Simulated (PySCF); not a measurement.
**ClH₈PSi₃: core binding energies at several levels of theory**

Aim: compute the core binding energies of ClH₈PSi₃ (`[SiH3][Si]([SiH3])(P)Cl`) at several levels, and see how far they spread and what each costs.

The runs use PySCF 2.14.0, with density-fitted response routines of our own; the level of theory stands in each step. All values are computed, except where a source is named. Atoms are numbered from 0 throughout.

## (1) Starting geometry

13 atoms, charge 0, multiplicity 1; geometry from: GFN2-xTB. The atoms were then displaced at random by about 0.01 Å, so the start is not that level's minimum.

Bonds of the start (Å): Si0–Si1 2.33, Si1–Si2 2.34, Si1–P3 2.26, Si1–Cl4 2.07, Si0–H5 1.46, Si0–H6 1.47, Si0–H7 1.49, Si2–H8 1.49, Si2–H9 1.45, Si2–H10 1.46, P3–H11 1.41, P3–H12 1.40.

## (2) Geometry optimisation at PBE0-D3(BJ)/def2-SVP

The job: settings as JSON, then the geometry in Å.

```
{"job": {"xc": "PBE0", "basis": "def2-SVP", "d3": "d3bj", "grid": 1, "shake": 0.01, "kind": "geom"}, "charge": 0, "multiplicity": 1}
Si    -1.661340     0.991940    -0.750930
Si     0.035790     0.079830     0.554160
Si     2.249270     0.126410    -0.200060
P     -0.360210    -2.059270     1.158240
Cl    -0.018860     1.063210     2.370620
H     -1.746670     0.320840    -2.043660
H     -3.003010     0.907750    -0.147500
H     -1.420730     2.439170    -1.033800
H      3.238780    -0.449220     0.755640
H      2.374490    -0.608500    -1.444890
H      2.680060     1.504000    -0.443780
H     -1.742770    -1.862800     1.366920
H     -0.618970    -2.470240    -0.151270
```

Started as:

```bash
$ OMP_NUM_THREADS=1 python probes_run.py task.json out
```

One launch serves the whole session: the jobs run in the order shown.

Output:

```text
step   0  E = -1673.71867731  max force = 0.015550
step   1  E = -1673.72450062  max force = 0.004743
step   2  E = -1673.72477983  max force = 0.001892
step   3  E = -1673.72485456  max force = 0.000724
step   4  E = -1673.72487028  max force = 0.000496
step   5  E = -1673.72487951  max force = 0.000444
optimisation converged
```

Run time: 52 s. Hardware: 1 thread of Arm Neoverse V1, shared host; peak memory 0.57 GiB.

Along the way:

```
step  energy from step 0 (eV)  largest force component (eV/Å)
   0                   0.0000                          0.7996
   1                  -0.1585                          0.2439
   2                  -0.1661                          0.0973
   3                  -0.1681                          0.0372
   4                  -0.1685                          0.0255
   5                  -0.1688                          0.0228
```

Close pairs (by a distance rule), those that changed most:

```csv
bond,before (Å),after (Å),change (Å)
Si2–H9,1.451,1.497,+0.046
Si0–H5,1.459,1.496,+0.037
P3–H12,1.397,1.432,+0.035
Si2–H10,1.464,1.494,+0.030
Si1–Cl4,2.066,2.093,+0.027
Si0–H6,1.474,1.495,+0.021
P3–H11,1.412,1.430,+0.018
Si0–Si1,2.327,2.341,+0.014
```

The final coordinates are the input of the step that follows.

```csv
at the end point,value
point group (found at 0.08 Å tolerance),C1
"rotational constants (GHz, main isotopes)","1.143, 1.096, 1.036"
dipole moment (D),1.73
```

## (3) Core-electron binding energies: SCAN, X2C

The job: settings as JSON, then the geometry in Å.

```
{"job": {"kind": "xps"}, "charge": 0, "multiplicity": 1}
Si    -1.579347     1.001669    -0.762792
Si     0.026065     0.039505     0.643880
Si     2.207181     0.156159    -0.203869
P     -0.438851    -2.122903     1.151555
Cl    -0.009205     1.122969     2.434605
H     -1.606702     0.250529    -2.056731
H     -2.920140     0.901053    -0.110154
H     -1.260542     2.437102    -1.030717
H      3.171595    -0.416600     0.781961
H      2.283247    -0.622618    -1.479629
H      2.554093     1.583358    -0.478360
H     -1.836594    -1.882934     1.333493
H     -0.585831    -2.464054    -0.231545
```

Level: delta-SCF UKS SCAN, pcX-2 on the ionised atom, pcseg-1 elsewhere, spin-free X2C.

Output:

```text
ground state, core basis on atom 0 (Si), 172 functions
  cycle   1  E = -1678.60879438  |g| = 2.78e-01
  cycle   2  E = -1678.58504627  |g| = 3.76e-01
  cycle   3  E = -1678.63390171  |g| = 5.23e-02
  cycle   4  E = -1678.63484562  |g| = 2.06e-02
  cycle   5  E = -1678.63499412  |g| = 4.19e-03
  cycle   6  E = -1678.63499974  |g| = 1.32e-03
  cycle   7  E = -1678.63500470  |g| = 2.49e-04
  E(ground) = -1678.71432243 Eh
hole in Si 1s of atom 0
  cycle   1  E = -1609.69892997  |g| = 4.35e+00
  cycle   2  E = -1608.96925705  |g| = 2.40e+00
  cycle   3  E = -1609.56523243  |g| = 1.17e+00
  cycle   4  E = -1610.63748354  |g| = 4.15e-01
  cycle   5  E = -1610.74476931  |g| = 2.06e-01
  cycle   6  E = -1610.77375050  |g| = 5.90e-02
  cycle   7  E = -1610.77607457  |g| = 2.07e-02
  cycle   8  E = -1610.77639854  |g| = 4.10e-03
  cycle   9  E = -1610.77640642  |g| = 2.06e-03
  cycle  10  E = -1610.77641185  |g| = 4.02e-04
  E(ion) = -1610.86329746 Eh   <S^2> = 0.7525   hole on atom = 1.000   binding energy = 1846.320 eV
hole in Si 2p of atom 0
  cycle   1  E = -1674.35727028  |g| = 1.23e+00
  cycle   2  E = -1673.72661261  |g| = 1.36e+00
  cycle   3  E = -1674.54227473  |g| = 4.20e-01
  cycle   4  E = -1674.67916493  |g| = 1.55e-01
  cycle   5  E = -1674.69440974  |g| = 6.20e-02
  cycle   6  E = -1674.69714547  |g| = 1.62e-02
  cycle   7  E = -1674.69733168  |g| = 5.22e-03
  cycle   8  E = -1674.69735128  |g| = 1.46e-03
  cycle   9  E = -1674.69735089  |g| = 5.88e-04
  cycle  10  E = -1674.69735217  |g| = 1.60e-04
  E(ion) = -1674.78775216 Eh   <S^2> = 0.7522   hole on atom = 1.002   binding energy = 106.847 eV
  2p3/2 = 106.642 eV   2p1/2 = 107.265 eV
ground state, core basis on atom 1 (Si), 172 functions
  cycle   1  E = -1678.63915167  |g| = 2.87e-01
  cycle   2  E = -1678.63913785  |g| = 3.72e-02
  cycle   3  E = -1678.63887979  |g| = 4.19e-02
  cycle   4  E = -1678.63938980  |g| = 8.90e-03
  cycle   5  E = -1678.63941259  |g| = 1.23e-03
  cycle   6  E = -1678.63941531  |g| = 1.63e-04
  E(ground) = -1678.71747283 Eh
hole in Si 1s of atom 1
  cycle   1  E = -1609.66827978  |g| = 4.35e+00
  cycle   2  E = -1608.91824421  |g| = 2.52e+00
  cycle   3  E = -1609.35956036  |g| = 1.32e+00
  cycle   4  E = -1610.60989804  |g| = 4.72e-01
  cycle   5  E = -1610.75496116  |g| = 1.01e-01
  cycle   6  E = -1610.75889539  |g| = 6.15e-02
  cycle   7  E = -1610.76183469  |g| = 1.24e-02
  cycle   8  E = -1610.76193706  |g| = 3.88e-03
  cycle   9  E = -1610.76194614  |g| = 1.91e-03
  cycle  10  E = -1610.76194802  |g| = 6.70e-04
  cycle  11  E = -1610.76195063  |g| = 2.10e-04
  E(ion) = -1610.84605976 Eh   <S^2> = 0.7530   hole on atom = 1.000   binding energy = 1846.875 eV
hole in Si 2p of atom 1
  cycle   1  E = -1674.32837136  |g| = 1.25e+00
  cycle   2  E = -1673.53716059  |g| = 1.57e+00
  cycle   3  E = -1674.52980106  |g| = 4.58e-01
  cycle   4  E = -1674.66814439  |g| = 1.50e-01
  cycle   5  E = -1674.68214976  |g| = 4.66e-02
  cycle   6  E = -1674.68392247  |g| = 1.04e-02
  cycle   7  E = -1674.68398772  |g| = 3.79e-03
  cycle   8  E = -1674.68399698  |g| = 9.03e-04
  cycle   9  E = -1674.68399722  |g| = 5.90e-04
  cycle  10  E = -1674.68399694  |g| = 1.49e-04
  E(ion) = -1674.77124699 Eh   <S^2> = 0.7522   hole on atom = 1.002   binding energy = 107.382 eV
  2p3/2 = 107.120 eV   2p1/2 = 107.746 eV
ground state, core basis on atom 3 (P), 172 functions
  cycle   1  E = -1678.65677760  |g| = 3.40e-01
  cycle   2  E = -1678.65649046  |g| = 4.45e-02
  cycle   3  E = -1678.65565045  |g| = 6.73e-02
  cycle   4  E = -1678.65722769  |g| = 4.53e-03
  cycle   5  E = -1678.65722927  |g| = 2.41e-03
  cycle   6  E = -1678.65723345  |g| = 3.17e-04
  E(ground) = -1678.74805461 Eh
hole in P 1s of atom 3
  cycle   1  E = -1598.48512924  |g| = 4.72e+00
  cycle   2  E = -1596.88071959  |g| = 2.58e+00
  cycle   3  E = -1592.39486874  |g| = 2.22e+00
  cycle   4  E = -1599.51200575  |g| = 4.12e-01
  cycle   5  E = -1599.48762626  |g| = 4.81e-01
  cycle   6  E = -1599.64370221  |g| = 8.31e-02
  cycle   7  E = -1599.64743767  |g| = 3.70e-02
  cycle   8  E = -1599.64830447  |g| = 4.80e-03
  cycle   9  E = -1599.64832068  |g| = 2.01e-03
  cycle  10  E = -1599.64832163  |g| = 5.39e-04
  cycle  11  E = -1599.64832121  |g| = 2.40e-04
  E(ion) = -1599.73896917 Eh   <S^2> = 0.7521   hole on atom = 1.000   binding energy = 2149.947 eV
hole in P 2p of atom 3
  cycle   1  E = -1673.22290477  |g| = 1.38e+00
  cycle   2  E = -1671.54533846  |g| = 1.74e+00
  cycle   3  E = -1673.25640198  |g| = 6.46e-01
  cycle   4  E = -1673.61807557  |g| = 1.12e-01
  cycle   5  E = -1673.62064066  |g| = 8.05e-02
  cycle   6  E = -1673.62475113  |g| = 2.99e-02
  cycle   7  E = -1673.62531565  |g| = 9.38e-03
  cycle   8  E = -1673.62537519  |g| = 3.81e-03
  cycle   9  E = -1673.62538720  |g| = 1.17e-03
  cycle  10  E = -1673.62538874  |g| = 5.34e-04
  cycle  11  E = -1673.62539005  |g| = 1.54e-04
  E(ion) = -1673.72626079 Eh   <S^2> = 0.7540   hole on atom = 1.002   binding energy = 136.650 eV
  2p3/2 = 136.414 eV   2p1/2 = 137.304 eV
ground state, core basis on atom 4 (Cl), 172 functions
  cycle   1  E = -1678.72883586  |g| = 4.86e-01
  cycle   2  E = -1678.72860197  |g| = 6.30e-02
  cycle   3  E = -1678.72797305  |g| = 6.74e-02
  cycle   4  E = -1678.72964795  |g| = 9.92e-03
  cycle   5  E = -1678.72967655  |g| = 2.36e-03
  cycle   6  E = -1678.72967624  |g| = 4.06e-04
  E(ground) = -1678.83395013 Eh
hole in Cl 1s of atom 4
  cycle   1  E = -1573.53010844  |g| = 5.47e+00
  cycle   2  E = -1573.96236223  |g| = 2.17e+00
  cycle   3  E = -1574.44889113  |g| = 7.74e-01
  cycle   4  E = -1574.73243160  |g| = 2.68e-01
  cycle   5  E = -1574.77905902  |g| = 1.11e-01
  cycle   6  E = -1574.78728478  |g| = 3.50e-02
  cycle   7  E = -1574.78791330  |g| = 1.42e-02
  cycle   8  E = -1574.78807244  |g| = 2.83e-03
  cycle   9  E = -1574.78807870  |g| = 8.76e-04
  cycle  10  E = -1574.78807871  |g| = 1.86e-04
  E(ion) = -1574.90001989 Eh   <S^2> = 0.7521   hole on atom = 1.000   binding energy = 2828.186 eV
hole in Cl 2p of atom 4
  cycle   1  E = -1670.66576917  |g| = 1.70e+00
  cycle   2  E = -1670.62002819  |g| = 1.28e+00
  cycle   3  E = -1671.08222785  |g| = 2.74e-01
  cycle   4  E = -1671.12508792  |g| = 1.50e-01
  cycle   5  E = -1671.14141224  |g| = 4.76e-02
  cycle   6  E = -1671.14270306  |g| = 1.31e-02
  cycle   7  E = -1671.14283231  |g| = 3.52e-03
  cycle   8  E = -1671.14284472  |g| = 9.79e-04
  cycle   9  E = -1671.14284298  |g| = 1.70e-04
  E(ion) = -1671.25629321 Eh   <S^2> = 0.7520   hole on atom = 1.001   binding energy = 206.199 eV
  2p3/2 = 205.617 eV   2p1/2 = 207.270 eV
```

Wall time 60 s (1 thread of Arm Neoverse V1, shared host); peak memory 0.63 GiB.

Binding energies by hole, beside the orbital energy of the ground state; the difference holds orbital relaxation and, for a density functional, its self-interaction error:

```
       hole  stands for                    environment  ΔSCF (eV; 2p as the shell's mean)  −ε (eV)   ⟨S²⟩
Si1s on Si0    Si0, Si2      silicon bonded to Si, 3 H                            1846.32   1793.7  0.753
Si2p on Si0    Si0, Si2      silicon bonded to Si, 3 H                             106.85     96.5  0.752
Si1s on Si1         Si1  silicon bonded to Cl, P, 2 Si                            1846.88   1794.6  0.753
Si2p on Si1         Si1  silicon bonded to Cl, P, 2 Si                             107.33     97.3  0.752
  P1s on P3          P3   phosphorus bonded to Si, 2 H                            2149.95   2093.1  0.752
  P2p on P3          P3   phosphorus bonded to Si, 2 H                             136.71    126.1  0.754
Cl1s on Cl4         Cl4          chlorine bonded to Si                            2828.19   2763.6  0.752
Cl2p on Cl4         Cl4          chlorine bonded to Si                             206.17    193.4  0.752
```

Each hole run stands for the others of its class of like atoms.

With the spin-orbit splitting: Si0 2p3/2 106.64, 2p1/2 107.27 eV; Si1 2p3/2 107.12, 2p1/2 107.75 eV; P3 2p3/2 136.41, 2p1/2 137.30 eV; Cl4 2p3/2 205.62, 2p1/2 207.27 eV. The table gives each 2p level as the mean over the whole 2p shell (two parts 2p3/2, one part 2p1/2), which differs a little from the single hole in the log.

## (4) X-ray photoelectron lines: B3LYP, X2C

Same as in step 3 but for these lines:

```diff
@@ -1,2 +1,2 @@
-{"job": {"kind": "xps"}, "charge": 0, "multiplicity": 1}
+{"job": {"kind": "xps", "xc": "B3LYP"}, "charge": 0, "multiplicity": 1}
 Si    -1.579347     1.001669    -0.762792
```

Method: delta-SCF UKS B3LYP, pcX-2 on the ionised atom, pcseg-1 elsewhere, spin-free X2C.

Output:

```text
ground state, core basis on atom 0 (Si), 172 functions
  cycle   1  E = -1678.63326667  |g| = 2.73e-01
  cycle   2  E = -1678.61662091  |g| = 3.55e-01
  cycle   3  E = -1678.65863175  |g| = 2.76e-02
  cycle   4  E = -1678.65886463  |g| = 1.26e-02
  cycle   5  E = -1678.65892413  |g| = 2.41e-03
  cycle   6  E = -1678.65892299  |g| = 6.73e-04
  cycle   7  E = -1678.65892643  |g| = 1.25e-04
  E(ground) = -1678.65868489 Eh
hole in Si 1s of atom 0
  cycle   1  E = -1609.76264648  |g| = 4.39e+00
  cycle   2  E = -1609.82144581  |g| = 2.12e+00
  cycle   3  E = -1610.45245304  |g| = 7.52e-01
  cycle   4  E = -1610.78680254  |g| = 3.06e-01
  cycle   5  E = -1610.85304023  |g| = 9.51e-02
  cycle   6  E = -1610.85870537  |g| = 2.40e-02
  cycle   7  E = -1610.85907887  |g| = 8.44e-03
  cycle   8  E = -1610.85912964  |g| = 9.35e-04
  cycle   9  E = -1610.85913061  |g| = 4.87e-04
  E(ion) = -1610.85894634 Eh   <S^2> = 0.7519   hole on atom = 1.000   binding energy = 1844.925 eV
hole in Si 2p of atom 0
  cycle   1  E = -1674.38999817  |g| = 1.22e+00
  cycle   2  E = -1674.23019787  |g| = 1.10e+00
  cycle   3  E = -1674.68218663  |g| = 2.56e-01
  cycle   4  E = -1674.72860216  |g| = 9.78e-02
  cycle   5  E = -1674.73505669  |g| = 3.18e-02
  cycle   6  E = -1674.73571873  |g| = 6.57e-03
  cycle   7  E = -1674.73575116  |g| = 1.28e-03
  cycle   8  E = -1674.73575214  |g| = 5.49e-04
  cycle   9  E = -1674.73575247  |g| = 1.68e-04
  E(ion) = -1674.73555442 Eh   <S^2> = 0.7531   hole on atom = 1.002   binding energy = 106.754 eV
  2p3/2 = 106.540 eV   2p1/2 = 107.158 eV
ground state, core basis on atom 1 (Si), 172 functions
  cycle   1  E = -1678.66098141  |g| = 1.62e-01
  cycle   2  E = -1678.66095124  |g| = 3.71e-02
  cycle   3  E = -1678.66089340  |g| = 3.31e-02
  cycle   4  E = -1678.66120278  |g| = 5.21e-03
  cycle   5  E = -1678.66121259  |g| = 5.11e-04
  cycle   6  E = -1678.66121198  |g| = 8.48e-05
  E(ground) = -1678.66044410 Eh
hole in Si 1s of atom 1
  cycle   1  E = -1609.72989907  |g| = 4.39e+00
  cycle   2  E = -1609.37936023  |g| = 2.36e+00
  cycle   3  E = -1609.95488892  |g| = 1.11e+00
  cycle   4  E = -1610.73332500  |g| = 4.12e-01
  cycle   5  E = -1610.84311964  |g| = 6.42e-02
  cycle   6  E = -1610.84467635  |g| = 3.49e-02
  cycle   7  E = -1610.84557536  |g| = 5.67e-03
  cycle   8  E = -1610.84559555  |g| = 1.11e-03
  cycle   9  E = -1610.84559655  |g| = 4.14e-04
  E(ion) = -1610.84476489 Eh   <S^2> = 0.7521   hole on atom = 1.000   binding energy = 1845.359 eV
hole in Si 2p of atom 1
  cycle   1  E = -1674.35970846  |g| = 1.24e+00
  cycle   2  E = -1673.87964920  |g| = 1.40e+00
  cycle   3  E = -1674.63226451  |g| = 3.56e-01
  cycle   4  E = -1674.71425719  |g| = 1.07e-01
  cycle   5  E = -1674.72111292  |g| = 3.00e-02
  cycle   6  E = -1674.72178830  |g| = 4.28e-03
  cycle   7  E = -1674.72179990  |g| = 1.03e-03
  cycle   8  E = -1674.72180065  |g| = 4.32e-04
  E(ion) = -1674.72097757 Eh   <S^2> = 0.7527   hole on atom = 1.002   binding energy = 107.198 eV
  2p3/2 = 106.936 eV   2p1/2 = 107.557 eV
ground state, core basis on atom 3 (P), 172 functions
  cycle   1  E = -1678.68935694  |g| = 1.92e-01
  cycle   2  E = -1678.68945949  |g| = 3.27e-02
  cycle   3  E = -1678.68948648  |g| = 1.85e-02
  cycle   4  E = -1678.68954206  |g| = 4.64e-03
  cycle   5  E = -1678.68955095  |g| = 5.41e-04
  cycle   6  E = -1678.68955127  |g| = 1.09e-04
  E(ground) = -1678.68933538 Eh
hole in P 1s of atom 3
  cycle   1  E = -1598.58953157  |g| = 4.76e+00
  cycle   2  E = -1597.68587423  |g| = 2.46e+00
  cycle   3  E = -1596.33213382  |g| = 1.71e+00
  cycle   4  E = -1599.59685413  |g| = 4.41e-01
  cycle   5  E = -1599.70899991  |g| = 2.26e-01
  cycle   6  E = -1599.73887285  |g| = 9.73e-02
  cycle   7  E = -1599.74506129  |g| = 1.93e-02
  cycle   8  E = -1599.74529579  |g| = 4.15e-03
  cycle   9  E = -1599.74530464  |g| = 1.18e-03
  cycle  10  E = -1599.74530520  |g| = 3.73e-04
  E(ion) = -1599.74507444 Eh   <S^2> = 0.7518   hole on atom = 1.000   binding energy = 2148.183 eV
hole in P 2p of atom 3
  cycle   1  E = -1673.28145681  |g| = 1.37e+00
  cycle   2  E = -1673.05742145  |g| = 1.24e+00
  cycle   3  E = -1673.62321197  |g| = 2.58e-01
  cycle   4  E = -1673.66940407  |g| = 9.21e-02
  cycle   5  E = -1673.67475938  |g| = 2.66e-02
  cycle   6  E = -1673.67519161  |g| = 6.31e-03
  cycle   7  E = -1673.67521781  |g| = 1.61e-03
  cycle   8  E = -1673.67522023  |g| = 4.38e-04
  E(ion) = -1673.67499659 Eh   <S^2> = 0.7525   hole on atom = 1.002   binding energy = 136.447 eV
  2p3/2 = 136.211 eV   2p1/2 = 137.096 eV
ground state, core basis on atom 4 (Cl), 172 functions
  cycle   1  E = -1678.77956220  |g| = 2.63e-01
  cycle   2  E = -1678.77971001  |g| = 4.08e-02
  cycle   3  E = -1678.77974748  |g| = 2.52e-02
  cycle   4  E = -1678.77987631  |g| = 5.15e-03
  cycle   5  E = -1678.77988505  |g| = 7.71e-04
  cycle   6  E = -1678.77988484  |g| = 1.63e-04
  E(ground) = -1678.77954770 Eh
hole in Cl 1s of atom 4
  cycle   1  E = -1573.67411908  |g| = 5.52e+00
  cycle   2  E = -1574.24293728  |g| = 2.11e+00
  cycle   3  E = -1574.76405148  |g| = 6.21e-01
  cycle   4  E = -1574.91491235  |g| = 1.85e-01
  cycle   5  E = -1574.93530357  |g| = 5.29e-02
  cycle   6  E = -1574.93710480  |g| = 1.07e-02
  cycle   7  E = -1574.93716849  |g| = 3.88e-03
  cycle   8  E = -1574.93718109  |g| = 3.05e-04
  E(ion) = -1574.93673231 Eh   <S^2> = 0.7512   hole on atom = 1.000   binding energy = 2825.707 eV
hole in Cl 2p of atom 4
  cycle   1  E = -1670.74048898  |g| = 1.66e+00
  cycle   2  E = -1670.81430152  |g| = 1.20e+00
  cycle   3  E = -1671.19689583  |g| = 1.66e-01
  cycle   4  E = -1671.21102507  |g| = 9.33e-02
  cycle   5  E = -1671.21728278  |g| = 2.30e-02
  cycle   6  E = -1671.21756138  |g| = 3.85e-03
  cycle   7  E = -1671.21757177  |g| = 6.29e-04
  cycle   8  E = -1671.21757225  |g| = 2.59e-04
  E(ion) = -1671.21712967 Eh   <S^2> = 0.7520   hole on atom = 1.001   binding energy = 205.784 eV
  2p3/2 = 205.139 eV   2p1/2 = 206.789 eV
```

Run time: 89 s. Hardware: 1 thread of Arm Neoverse V1, shared host; peak memory 0.79 GiB.

Binding energies by hole, beside the orbital energy of the ground state; the difference holds orbital relaxation and, for a density functional, its self-interaction error:

```csv
hole,stands for,environment,ΔSCF (eV; 2p as the shell's mean),−ε (eV),⟨S²⟩
Si1s on Si0,"Si0, Si2","silicon bonded to Si, 3 H",1844.92,1803.1,0.752
Si2p on Si0,"Si0, Si2","silicon bonded to Si, 3 H",106.75,99.1,0.753
Si1s on Si1,Si1,"silicon bonded to Cl, P, 2 Si",1845.36,1804.1,0.752
Si2p on Si1,Si1,"silicon bonded to Cl, P, 2 Si",107.14,99.9,0.753
P1s on P3,P3,"phosphorus bonded to Si, 2 H",2148.18,2102.5,0.752
P2p on P3,P3,"phosphorus bonded to Si, 2 H",136.51,128.3,0.752
Cl1s on Cl4,Cl4,chlorine bonded to Si,2825.71,2772.0,0.751
Cl2p on Cl4,Cl4,chlorine bonded to Si,205.69,196.1,0.752
```

Each hole run stands for the others of its class of like atoms.

With the spin-orbit splitting: Si0 2p3/2 106.54, 2p1/2 107.16 eV; Si1 2p3/2 106.94, 2p1/2 107.56 eV; P3 2p3/2 136.21, 2p1/2 137.10 eV; Cl4 2p3/2 205.14, 2p1/2 206.79 eV. The table gives each 2p level as the mean over the whole 2p shell (two parts 2p3/2, one part 2p1/2), which differs a little from the single hole in the log.

[end of part 1 of 4]
